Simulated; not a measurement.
Task: the interaction energy of a dimer with the counterpoise correction of SSi, with the Python package of the program (0.2.0). Give the script and its output. Use (for the species named): B3LYP, def2-SVP basis, multiplicity 1, D4 dispersion.

```yaml
atoms:
  - { symbol: Si, position_ang: [0.0000, 0.0000, 0.0000] }
  - { symbol: S, position_ang: [0.0000, 0.0000, 2.1000] }
```

Script `ssi.py`:
```python
# -*- coding: utf-8 -*-
"""Binding of a SSi dimer at a trial geometry."""

import dft as az
import numpy as np

FIRST = [
    ("Si", (0.0, 0.0, -1.05)),
    ("S", (0.0, 0.0, 1.05)),
]
SECOND = [
    ("Si", (3.4714, -0.5216, 0.7477)),
    ("S", (2.9399, -1.7841, 2.3394)),
]

def energy(atoms, ghosts=()):
    molecule = az.Crystal.molecule()
    for symbol, xyz in atoms:
        molecule = molecule.atom(symbol, xyz)
    calc = (
        molecule.calculation()
        .basis(gaussian="def2-SVP")
        .functional("b3lyp", dispersion="d4")
    )
    deck = calc.input()
    if ghosts:
        deck = deck.set(az.key.basis.gaussian.ghost_atoms, [{"symbol": s, "position_ang": list(xyz)} for s, xyz in ghosts])
    return az.Session.from_dict(deck).plan().execute().report["free_energy_ev"]

# monomers in their own basis and in the basis of the dimer
direction = np.array([0.8571, -0.3082, 0.4127])
print("shift (A)   counterpoise-corrected interaction (eV)")
for shift in (-0.3, 0.0, 0.4, 1.0, 2.0):
    moved = [(s, tuple(np.round(np.array(xyz) + shift * direction, 4))) for s, xyz in SECOND]
    gain = energy(FIRST + moved) - energy(FIRST, moved) - energy(moved, FIRST)
    print(f"{shift:8.2f} {gain:14.3f}")
```

```console
$ python ssi.py
shift (A)   counterpoise-corrected interaction (eV)
   -0.30          0.064
    0.00         -0.032
    0.40         -0.067
    1.00         -0.052
    2.00         -0.018
```

Caveats:
- The dimer is a generated trial pose of unrelaxed monomers, not a minimum, so the figure is no binding energy, and the basis set is small.
- b3lyp holds the VWN-RPA fit, as in Gaussian; the form of ORCA and Turbomole is b3lyp5.
- The spin state was assumed, and another may lie lower.

Time and hardware: 16 timed runs behind this (inputs of 2 to 4 atoms) took 0.86 to 17 s of wall time each (median 1.1 s), on one thread of Arm Neoverse V2. The machines were shared, and the program was a development build.
